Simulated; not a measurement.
# HfGa: the cost of one run

Computed with an electronic-structure code (DFT PBE, scalar-relativistic, plane waves, PAW, unless a step's input says otherwise).


## Step 1: The system as given

The structure is cubic, space group Fm-3m (No. 225). Conventional cell: a = 5.323 Å, b = 5.323 Å, c = 5.323 Å, α = 90.00°, β = 90.00°, γ = 90.00°. Hf (site symmetry m-3m) has 6 Ga at 2.66 Å as nearest neighbours. Ga (site symmetry m-3m) has 6 Hf at 2.66 Å as nearest neighbours.

Coordinates:

```xyz
2
Lattice="0.0000 2.6617 2.6617 2.6617 0.0000 2.6617 2.6617 2.6617 0.0000" Properties=species:S:1:pos:R:3 pbc="T T T"
Hf    0.0000    0.0000    0.0000
Ga    2.6617    2.6617    2.6617
```

This is candidate A: rock salt type (Fm-3m, No. 225).

(A quick probe on a coarse mesh, which set the mesh and smearing, is not shown.)

## Step 3: A loose first relaxation (candidate A)

Contents of input.yaml:

```yaml
crystal:
  lattice:
    - [0.0, 2.6617313631, 2.6617313631]
    - [2.6617313631, 0.0, 2.6617313631]
    - [2.6617313631, 2.6617313631, 0.0]
  atoms:
    - { symbol: Hf, position: [0.0, 0.0, 0.0] }
    - { symbol: Ga, position: [0.5, 0.5, 0.5] }
basis:
  ecutwfc: 420
kpoints:
  mp_grid: { grid: [6, 6, 6] }
hamiltonian:
  xc: pbe
scf:
  occupations: { method: gaussian, width: 0.1 }
  lower_state_search: "off"
output:
  forces: true
  stress: true
  eigenvalues: true
relax:
  adjacent_minimum: "off"
  f_tol: 0.04
  max_steps: 70
  cell: { stress_tol: 0.4 }
```

Run with:

```
dft run input.yaml --threads 1 --pin off --max-ram 2560MiB --backend cpu --events-out ev --progress --plain --runs-dir out
```

**Question.** How long does this run take on 1 thread of Arm Neoverse V2, shared host, and how much memory does it need?

About 5.7 s, with a peak of 0.32 GiB.
